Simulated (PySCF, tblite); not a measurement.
# C₇H₇F: changes of charge, part 3 of 3

tblite 0.8.0 and PySCF 2.14.0. Atoms count from 0. The steps go on from the part before.

## Step 21: Single point (C7H7F): B3LYP-D3(BJ)/ma-def2-TZVP in acetonitrile

Geometry: PBE0-D3(BJ)/def2-SVP.

Job settings and geometry (Å):

```
{"job": {"kind": "sp", "xc": "B3LYP", "basis": "ma-def2-TZVP", "d3": "d3bj", "grid": 2, "solvent": "acetonitrile"}, "charge": 0, "multiplicity": 1}
C     -2.202853    -0.228736    -0.136240
C     -0.712630    -0.109183    -0.049358
C      0.144391    -1.212339    -0.103928
C      1.528864    -1.066791    -0.019501
C      2.086480     0.201940     0.122263
C      1.257958     1.321669     0.179749
C     -0.115503     1.146247     0.093341
F     -0.909107     2.220997     0.149027
H     -2.689029     0.176846     0.764848
H     -2.506429    -1.278268    -0.248743
H     -2.599338     0.338926    -0.992583
H     -0.291934    -2.208747    -0.215418
H      2.172338    -1.948015    -0.064732
H      3.169650     0.325799     0.189589
H      1.657242     2.331470     0.290974
```

The log of the run:

```text
final grid: 127664 points
cycle   1  E = -370.9809926909  dE = -4.102e-04  |g| = 1.880e-02  |ddm| = 3.951e-01
cycle   2  E = -370.9809749301  dE =  1.776e-05  |g| = 2.177e-02  |ddm| = 6.038e-02
cycle   3  E = -370.9810853604  dE = -1.104e-04  |g| = 2.344e-03  |ddm| = 2.127e-02
cycle   4  E = -370.9810863708  dE = -1.010e-06  |g| = 1.079e-03  |ddm| = 3.428e-03
cycle   5  E = -370.9810866785  dE = -3.077e-07  |g| = 2.535e-04  |ddm| = 1.442e-03
cycle   6  E = -370.9810866930  dE = -1.450e-08  |g| = 1.121e-04  |ddm| = 4.125e-04
cycle   7  E = -370.9810866960  dE = -2.962e-09  |g| = 1.662e-05  |ddm| = 1.244e-04
converged SCF energy = -370.9810866960
```

It took 25 s on 1 thread of Intel Xeon Platinum 8488C, shared host; peak memory 1.4 GiB.

## Step 22: Single point (C7H7F+ (doublet), C[C]1C=CC=CC1=[F+]): B3LYP-D3(BJ)/ma-def2-TZVP in acetonitrile

Geometry: PBE0-D3(BJ)/def2-SVP.

Job settings and geometry (Å):

```
{"job": {"kind": "sp", "xc": "B3LYP", "basis": "ma-def2-TZVP", "d3": "d3bj", "grid": 2, "solvent": "acetonitrile"}, "charge": 1, "multiplicity": 2}
C     -2.199725    -0.272966     0.019617
C     -0.730253    -0.160468    -0.006821
C      0.132421    -1.223615    -0.275776
C      1.506935    -1.023496    -0.288558
C      2.077629     0.270943    -0.027036
C      1.269855     1.350139     0.242588
C     -0.113620     1.132853     0.250983
F     -0.909767     2.119645     0.498651
H     -2.609585     0.132082     0.961288
H     -2.530823    -1.309219    -0.113149
H     -2.642755     0.350185    -0.780264
H     -0.281914    -2.213919    -0.474808
H      2.177440    -1.860586    -0.500441
H      3.164159     0.387392    -0.044494
H      1.659637     2.349224     0.446950
```

The log of the run:

```text
final grid: 127664 points
cycle   1  E = -370.7398730089  dE = -3.427e-04  |g| = 1.736e-02  |ddm| = 3.566e-01
cycle   2  E = -370.7396956153  dE =  1.774e-04  |g| = 2.955e-02  |ddm| = 4.553e-02
cycle   3  E = -370.7399894488  dE = -2.938e-04  |g| = 1.885e-03  |ddm| = 1.851e-02
cycle   4  E = -370.7399908985  dE = -1.450e-06  |g| = 7.718e-04  |ddm| = 2.976e-03
cycle   5  E = -370.7399911962  dE = -2.976e-07  |g| = 3.197e-04  |ddm| = 9.538e-04
cycle   6  E = -370.7399912751  dE = -7.892e-08  |g| = 1.902e-04  |ddm| = 5.161e-04
cycle   7  E = -370.7399913080  dE = -3.296e-08  |g| = 7.287e-05  |ddm| = 2.723e-04
cycle   8  E = -370.7399913207  dE = -1.268e-08  |g| = 4.763e-05  |ddm| = 1.897e-04
cycle   9  E = -370.7399913272  dE = -6.508e-09  |g| = 2.103e-05  |ddm| = 1.486e-04
converged SCF energy = -370.7399913272
```

It took 45 s on 1 thread of Intel Xeon Platinum 8488C, shared host; peak memory 1.4 GiB.

## Step 23: Changes of charge: B3LYP-D3(BJ)/ma-def2-TZVP

This step combines the energies above: geometries from PBE0-D3(BJ)/def2-SVP, zero-point and thermal terms from PBE0-D3(BJ)/def2-SVP.

Job settings and geometry (Å):

```
{"job": {"kind": "rx", "dirs": [1], "geom": {"xc": "PBE0", "basis": "def2-SVP", "d3": "d3bj", "grid": 1}, "hess": 1, "level": {"xc": "B3LYP", "basis": "ma-def2-TZVP", "d3": "d3bj", "solvents": ["acetonitrile"]}}, "charge": 0, "multiplicity": 1}
C     -2.202853    -0.228736    -0.136240
C     -0.712630    -0.109183    -0.049358
C      0.144391    -1.212339    -0.103928
C      1.528864    -1.066791    -0.019501
C      2.086480     0.201940     0.122263
C      1.257958     1.321669     0.179749
C     -0.115503     1.146247     0.093341
F     -0.909107     2.220997     0.149027
H     -2.689029     0.176846     0.764848
H     -2.506429    -1.278268    -0.248743
H     -2.599338     0.338926    -0.992583
H     -0.291934    -2.208747    -0.215418
H      2.172338    -1.948015    -0.064732
H      3.169650     0.325799     0.189589
H      1.657242     2.331470     0.290974
```

Output (the driver's rows laid out field by field):

```text
ionisation and electron attachment, B3LYP-D3(BJ)/ma-def2-TZVP // PBE0-D3(BJ)/def2-SVP

row 1
  change                  oxidation
  charge                  1
  multiplicity            2
  vertical_ev             8.8514
  vertical_s2             0.763
  formula                 C7H7F
  smiles                  C[C]1C=CC=CC1=[F+]
  kept                    yes
  pieces                  1
  point_group             C1
  adiabatic_electronic_ev 8.7032
  adiabatic_ev            8.6574
  free_energy_ev          8.631
  s2                      0.763
  bonds_moved             1 6 1.398 1.456; 3 4 1.393 1.439; 6 7 1.337 1.292; 0 1 1.498 1.474
  spin_on                 6 C 0.303; 3 C 0.299; 1 C 0.255; 4 C 0.184
  charge_moved            3 C 0.138; 6 C 0.133; 1 C 0.128; 7 F 0.118
  vertical_back_ev        8.4631
  relaxation_parent_ev    0.2401
  relaxation_ion_ev       0.1482
  reorganisation_ev       0.3883
  solution                solvent acetonitrile, absolute_potential_v 6.4883, solvation_parent_kj -12.04, solvation_ion_kj -218.78
```

It took 6.3 min on 1 thread of Intel Xeon Platinum 8488C, shared host; peak memory 1.4 GiB.

Energy taken up on oxidation, or given off on reduction (eV; adiabatic with zero-point energy):

```csv
change,product,vertical,adiabatic,free energy,reorganisation,⟨S²⟩
oxidation (multiplicity 2),C[C]1C=CC=CC1=[F+],8.85,8.66,8.63,0.39,0.76
```

A SMILES label fixes atoms and charge, not where charge and spin end up.

On oxidation to multiplicity 2 charge changes most on C3 (+0.14 e), C6 (+0.13 e), C1 (+0.13 e); the spin sits on C6 (0.30), C3 (0.30), C1 (0.26); the bond C1–C6 goes from 1.398 to 1.456 Å; the absolute potential is 6.49 V in acetonitrile.

## Step 24: Single point (C7H7F): HF/aug-pcseg-1

Geometry: PBE0-D3(BJ)/def2-SVP.

The job, as its differences from that of step 23:

```diff
@@ -1,2 +1,2 @@
-{"job": {"kind": "rx", "dirs": [1], "geom": {"xc": "PBE0", "basis": "def2-SVP", "d3": "d3bj", "grid": 1}, "hess": 1, "level": {"xc": "B3LYP", "basis": "ma-def2-TZVP", "d3": "d3bj", "solvents": ["acetonitrile"]}}, "charge": 0, "multiplicity": 1}
+{"job": {"kind": "sp", "xc": "HF", "basis": "aug-pcseg-1", "grid": 2, "scf": {"damp": 0.5}}, "charge": 0, "multiplicity": 1}
 C     -2.202853    -0.228736    -0.136240
```

The log of the run:

```text
damping 0.50 in the first 6 cycles
final grid: 127664 points
cycle   1  E = -368.3937935644  dE =  2.189e+00  |g| = 5.947e-01  |ddm| = 2.009e+01
cycle   2  E = -368.4734175485  dE = -7.962e-02  |g| = 2.830e-01  |ddm| = 2.761e+00
cycle   3  E = -368.4927350141  dE = -1.932e-02  |g| = 1.707e-01  |ddm| = 1.143e+00
cycle   4  E = -368.4998694235  dE = -7.134e-03  |g| = 1.059e-01  |ddm| = 7.161e-01
cycle   5  E = -368.5026635585  dE = -2.794e-03  |g| = 6.648e-02  |ddm| = 4.606e-01
cycle   6  E = -368.5044126424  dE = -1.749e-03  |g| = 1.830e-02  |ddm| = 5.950e-01
cycle   7  E = -368.5045628069  dE = -1.502e-04  |g| = 5.616e-03  |ddm| = 1.968e-01
cycle   8  E = -368.5045808196  dE = -1.801e-05  |g| = 7.931e-04  |ddm| = 8.595e-02
cycle   9  E = -368.5045812376  dE = -4.180e-07  |g| = 2.820e-04  |ddm| = 9.248e-03
cycle  10  E = -368.5045812893  dE = -5.172e-08  |g| = 1.130e-04  |ddm| = 2.616e-03
cycle  11  E = -368.5045812966  dE = -7.303e-09  |g| = 4.451e-05  |ddm| = 8.943e-04
converged SCF energy = -368.5045812966
```

It took 5.7 s on 1 thread of Intel Xeon Platinum 8488C, shared host; peak memory 0.7 GiB.

## Step 25: Single point (C7H7F+ (doublet)): HF/aug-pcseg-1

Geometry: PBE0-D3(BJ)/def2-SVP, that of another charge or spin state.

The job, as its differences from that of step 24:

```diff
@@ -1,2 +1,2 @@
-{"job": {"kind": "sp", "xc": "HF", "basis": "aug-pcseg-1", "grid": 2, "scf": {"damp": 0.5}}, "charge": 0, "multiplicity": 1}
+{"job": {"kind": "sp", "xc": "HF", "basis": "aug-pcseg-1", "grid": 2, "scf": {"damp": 0.5}}, "charge": 1, "multiplicity": 2}
 C     -2.202853    -0.228736    -0.136240
```

The log of the run:

```text
damping 0.50 in the first 6 cycles
final grid: 127664 points
cycle   1  E = -368.0194174974  dE =  2.564e+00  |g| = 5.486e-01  |ddm| = 1.419e+01
cycle   2  E = -368.1710602729  dE = -1.516e-01  |g| = 2.263e-01  |ddm| = 2.334e+00
cycle   3  E = -368.1986522269  dE = -2.759e-02  |g| = 1.355e-01  |ddm| = 1.006e+00
cycle   4  E = -368.2090837621  dE = -1.043e-02  |g| = 8.647e-02  |ddm| = 6.453e-01
cycle   5  E = -368.2136808740  dE = -4.597e-03  |g| = 5.748e-02  |ddm| = 4.110e-01
cycle   6  E = -368.2174195445  dE = -3.739e-03  |g| = 2.450e-02  |ddm| = 5.350e-01
cycle   7  E = -368.2184482294  dE = -1.029e-03  |g| = 1.527e-02  |ddm| = 2.026e-01
cycle   8  E = -368.2191979438  dE = -7.497e-04  |g| = 7.711e-03  |ddm| = 1.957e-01
cycle   9  E = -368.2194714324  dE = -2.735e-04  |g| = 3.401e-03  |ddm| = 1.357e-01
cycle  10  E = -368.2195201435  dE = -4.871e-05  |g| = 2.675e-03  |ddm| = 3.609e-02
cycle  11  E = -368.2195747918  dE = -5.465e-05  |g| = 2.071e-03  |ddm| = 3.934e-02
cycle  12  E = -368.2196236016  dE = -4.881e-05  |g| = 1.600e-03  |ddm| = 4.204e-02
cycle  13  E = -368.2196627239  dE = -3.912e-05  |g| = 1.130e-03  |ddm| = 4.895e-02
cycle  14  E = -368.2196791487  dE = -1.642e-05  |g| = 8.450e-04  |ddm| = 3.158e-02
cycle  15  E = -368.2196858100  dE = -6.661e-06  |g| = 7.110e-04  |ddm| = 1.730e-02
cycle  16  E = -368.2196911278  dE = -5.318e-06  |g| = 5.710e-04  |ddm| = 1.649e-02
cycle  17  E = -368.2196954882  dE = -4.360e-06  |g| = 4.115e-04  |ddm| = 1.751e-02
cycle  18  E = -368.2196984777  dE = -2.989e-06  |g| = 2.130e-04  |ddm| = 2.095e-02
cycle  19  E = -368.2196989714  dE = -4.937e-07  |g| = 1.179e-04  |ddm| = 9.314e-03
cycle  20  E = -368.2196990383  dE = -6.688e-08  |g| = 8.070e-05  |ddm| = 2.510e-03
cycle  21  E = -368.2196990684  dE = -3.008e-08  |g| = 6.092e-05  |ddm| = 1.031e-03
cycle  22  E = -368.2196990912  dE = -2.280e-08  |g| = 4.336e-05  |ddm| = 9.336e-04
cycle  23  E = -368.2196991047  dE = -1.351e-08  |g| = 2.862e-05  |ddm| = 8.336e-04
cycle  24  E = -368.2196991105  dE = -5.865e-09  |g| = 1.973e-05  |ddm| = 5.057e-04
converged SCF energy = -368.2196991105
```

Run time: 19 s. Hardware: 1 thread of Intel Xeon Platinum 8488C, shared host; peak memory 0.74 GiB.

## Step 26: Single point (C7H7F): HF/aug-pcseg-1

Geometry: PBE0-D3(BJ)/def2-SVP, that of another charge or spin state.

Job settings and geometry (Å):

```
{"job": {"kind": "sp", "xc": "HF", "basis": "aug-pcseg-1", "grid": 2, "scf": {"damp": 0.5}}, "charge": 0, "multiplicity": 1}
C     -2.199725    -0.272966     0.019617
C     -0.730253    -0.160468    -0.006821
C      0.132421    -1.223615    -0.275776
C      1.506935    -1.023496    -0.288558
C      2.077629     0.270943    -0.027036
C      1.269855     1.350139     0.242588
C     -0.113620     1.132853     0.250983
F     -0.909767     2.119645     0.498651
H     -2.609585     0.132082     0.961288
H     -2.530823    -1.309219    -0.113149
H     -2.642755     0.350185    -0.780264
H     -0.281914    -2.213919    -0.474808
H      2.177440    -1.860586    -0.500441
H      3.164159     0.387392    -0.044494
H      1.659637     2.349224     0.446950
```

The log of the run:

```text
damping 0.50 in the first 6 cycles
final grid: 127664 points
cycle   1  E = -368.3852348073  dE =  2.170e+00  |g| = 5.905e-01  |ddm| = 2.038e+01
cycle   2  E = -368.4636599624  dE = -7.843e-02  |g| = 2.830e-01  |ddm| = 2.673e+00
cycle   3  E = -368.4829382745  dE = -1.928e-02  |g| = 1.704e-01  |ddm| = 1.120e+00
cycle   4  E = -368.4900622202  dE = -7.124e-03  |g| = 1.057e-01  |ddm| = 7.201e-01
cycle   5  E = -368.4928526403  dE = -2.790e-03  |g| = 6.638e-02  |ddm| = 4.664e-01
cycle   6  E = -368.4945985096  dE = -1.746e-03  |g| = 1.823e-02  |ddm| = 6.023e-01
cycle   7  E = -368.4947471953  dE = -1.487e-04  |g| = 5.539e-03  |ddm| = 1.991e-01
cycle   8  E = -368.4947644957  dE = -1.730e-05  |g| = 7.029e-04  |ddm| = 8.618e-02
cycle   9  E = -368.4947648216  dE = -3.259e-07  |g| = 2.487e-04  |ddm| = 7.510e-03
cycle  10  E = -368.4947648586  dE = -3.703e-08  |g| = 9.501e-05  |ddm| = 2.136e-03
cycle  11  E = -368.4947648629  dE = -4.285e-09  |g| = 3.065e-05  |ddm| = 7.438e-04
converged SCF energy = -368.4947648629
```

Run time: 5.7 s. Hardware: 1 thread of Intel Xeon Platinum 8488C, shared host; peak memory 0.7 GiB.

## Step 27: Single point (C7H7F+ (doublet), C[C]1C=CC=CC1=[F+]): HF/aug-pcseg-1

Geometry: PBE0-D3(BJ)/def2-SVP.

The job, as its differences from that of step 26:

```diff
@@ -1,2 +1,2 @@
-{"job": {"kind": "sp", "xc": "HF", "basis": "aug-pcseg-1", "grid": 2, "scf": {"damp": 0.5}}, "charge": 0, "multiplicity": 1}
+{"job": {"kind": "sp", "xc": "HF", "basis": "aug-pcseg-1", "grid": 2, "scf": {"damp": 0.5}}, "charge": 1, "multiplicity": 2}
 C     -2.199725    -0.272966     0.019617
```

The log of the run:

```text
damping 0.50 in the first 6 cycles
final grid: 127664 points
cycle   1  E = -368.0311347475  dE =  2.524e+00  |g| = 5.430e-01  |ddm| = 1.435e+01
cycle   2  E = -368.1791593236  dE = -1.480e-01  |g| = 2.255e-01  |ddm| = 2.245e+00
cycle   3  E = -368.2064055967  dE = -2.725e-02  |g| = 1.347e-01  |ddm| = 9.757e-01
cycle   4  E = -368.2166607662  dE = -1.026e-02  |g| = 8.585e-02  |ddm| = 6.463e-01
cycle   5  E = -368.2211597295  dE = -4.499e-03  |g| = 5.697e-02  |ddm| = 4.167e-01
cycle   6  E = -368.2247956991  dE = -3.636e-03  |g| = 2.413e-02  |ddm| = 5.454e-01
cycle   7  E = -368.2257833140  dE = -9.876e-04  |g| = 1.499e-02  |ddm| = 2.062e-01
cycle   8  E = -368.2264913699  dE = -7.081e-04  |g| = 7.449e-03  |ddm| = 1.945e-01
cycle   9  E = -368.2267266118  dE = -2.352e-04  |g| = 2.768e-03  |ddm| = 1.331e-01
cycle  10  E = -368.2267519860  dE = -2.537e-05  |g| = 1.934e-03  |ddm| = 3.004e-02
cycle  11  E = -368.2267733276  dE = -2.134e-05  |g| = 1.333e-03  |ddm| = 2.633e-02
cycle  12  E = -368.2267873705  dE = -1.404e-05  |g| = 8.787e-04  |ddm| = 2.382e-02
cycle  13  E = -368.2267949662  dE = -7.596e-06  |g| = 4.752e-04  |ddm| = 2.291e-02
cycle  14  E = -368.2267968568  dE = -1.891e-06  |g| = 2.444e-04  |ddm| = 1.223e-02
cycle  15  E = -368.2267971978  dE = -3.410e-07  |g| = 1.688e-04  |ddm| = 4.408e-03
cycle  16  E = -368.2267973556  dE = -1.578e-07  |g| = 1.270e-04  |ddm| = 2.469e-03
cycle  17  E = -368.2267974579  dE = -1.023e-07  |g| = 1.073e-04  |ddm| = 1.611e-03
cycle  18  E = -368.2267975881  dE = -1.302e-07  |g| = 8.150e-05  |ddm| = 2.528e-03
cycle  19  E = -368.2267976829  dE = -9.482e-08  |g| = 5.514e-05  |ddm| = 2.855e-03
cycle  20  E = -368.2267977173  dE = -3.438e-08  |g| = 4.034e-05  |ddm| = 1.719e-03
cycle  21  E = -368.2267977310  dE = -1.371e-08  |g| = 3.126e-05  |ddm| = 8.974e-04
cycle  22  E = -368.2267977411  dE = -1.006e-08  |g| = 2.226e-05  |ddm| = 7.979e-04
cycle  23  E = -368.2267977460  dE = -4.875e-09  |g| = 1.558e-05  |ddm| = 5.550e-04
converged SCF energy = -368.2267977460
```

Run time: 18 s. Hardware: 1 thread of Intel Xeon Platinum 8488C, shared host; peak memory 0.74 GiB.

## Step 28: Changes of charge: HF/aug-pcseg-1

This step combines the energies above: geometries from PBE0-D3(BJ)/def2-SVP, zero-point and thermal terms from PBE0-D3(BJ)/def2-SVP.

Job settings and geometry (Å):

```
{"job": {"kind": "rx", "dirs": [1], "geom": {"xc": "PBE0", "basis": "def2-SVP", "d3": "d3bj", "grid": 1}, "hess": 1, "level": {"xc": "HF", "basis": "aug-pcseg-1", "scf": {"damp": 0.5}}}, "charge": 0, "multiplicity": 1}
C     -2.202853    -0.228736    -0.136240
C     -0.712630    -0.109183    -0.049358
C      0.144391    -1.212339    -0.103928
C      1.528864    -1.066791    -0.019501
C      2.086480     0.201940     0.122263
C      1.257958     1.321669     0.179749
C     -0.115503     1.146247     0.093341
F     -0.909107     2.220997     0.149027
H     -2.689029     0.176846     0.764848
H     -2.506429    -1.278268    -0.248743
H     -2.599338     0.338926    -0.992583
H     -0.291934    -2.208747    -0.215418
H      2.172338    -1.948015    -0.064732
H      3.169650     0.325799     0.189589
H      1.657242     2.331470     0.290974
```

Output (the driver's rows laid out field by field):

```text
ionisation and electron attachment, HF/aug-pcseg-1 // PBE0-D3(BJ)/def2-SVP

row 1
  change                  oxidation
  charge                  1
  multiplicity            2
  vertical_ev             7.752
  vertical_s2             0.866
  formula                 C7H7F
  smiles                  C[C]1C=CC=CC1=[F+]
  kept                    yes
  pieces                  1
  point_group             C1
  adiabatic_electronic_ev 7.5589
  adiabatic_ev            7.5131
  free_energy_ev          7.4867
  s2                      0.864
  bonds_moved             1 6 1.398 1.456; 3 4 1.393 1.439; 6 7 1.337 1.292; 0 1 1.498 1.474
  spin_on                 3 C 0.447; 1 C 0.389; 6 C 0.383; 2 C -0.318
  charge_moved            6 C 0.171; 3 C 0.161; 1 C 0.159; 4 C 0.138
  vertical_back_ev        7.2918
  relaxation_parent_ev    0.2671
  relaxation_ion_ev       0.1932
  reorganisation_ev       0.4603
```

It took 49 s on 1 thread of Intel Xeon Platinum 8488C, shared host; peak memory 0.74 GiB.

Energy taken up on oxidation, or given off on reduction (eV; adiabatic with zero-point energy):

```csv
change,product,vertical,adiabatic,free energy,reorganisation,⟨S²⟩
oxidation (multiplicity 2),C[C]1C=CC=CC1=[F+],7.75,7.51,7.49,0.46,0.86
```

A SMILES label fixes atoms and charge, not where charge and spin end up.

On oxidation to multiplicity 2 charge changes most on C6 (+0.17 e), C3 (+0.16 e), C1 (+0.16 e); the spin sits on C3 (0.45), C1 (0.39), C6 (0.38); the bond C1–C6 goes from 1.398 to 1.456 Å.

## Step 29: What came out

This closing draws on all 3 parts.

| quantity | value |
| --- | --- |
| strongest single infrared mode (GFN2-xTB) | 1488 cm⁻¹, 52 km/mol |
| zero-point energy (GFN2-xTB) | 73.3 kcal/mol |
| point group | Cs |
| rotational constants (main isotopes) | 3.26, 2.18, 1.32 GHz |
| ionisation energy (wB97X-D3(BJ)/ma-def2-TZVP) | vertical 8.96 eV, adiabatic 8.74 eV |
| ionisation energy (B3LYP-D3(BJ)/ma-def2-TZVP) | vertical 8.85 eV, adiabatic 8.66 eV |
| ionisation energy (HF/aug-pcseg-1) | vertical 7.75 eV, adiabatic 7.51 eV |

In words: No mode is imaginary among the 39: a minimum at this level. The strongest single mode, at 1488 cm⁻¹, has its largest shares on C1, C5 and C6 (the list is cut at 3 atoms). Unscaled tight-binding wavenumbers are off by several per cent, some by more. Its intensities can rank the bands wrongly. Over 7 steps the energy fell by 0.052 eV; of the close pairs, C6–F7 changed most, 1.354 to 1.337 Å (PBE0/def2-SVP). At wB97X-D3(BJ)/ma-def2-TZVP, relaxation with the zero-point term after oxidation moves the energy taken up from 8.96 eV (vertical) to 8.74 eV (adiabatic, with zero-point energy). In steps 25, 27 the state is spin-contaminated.
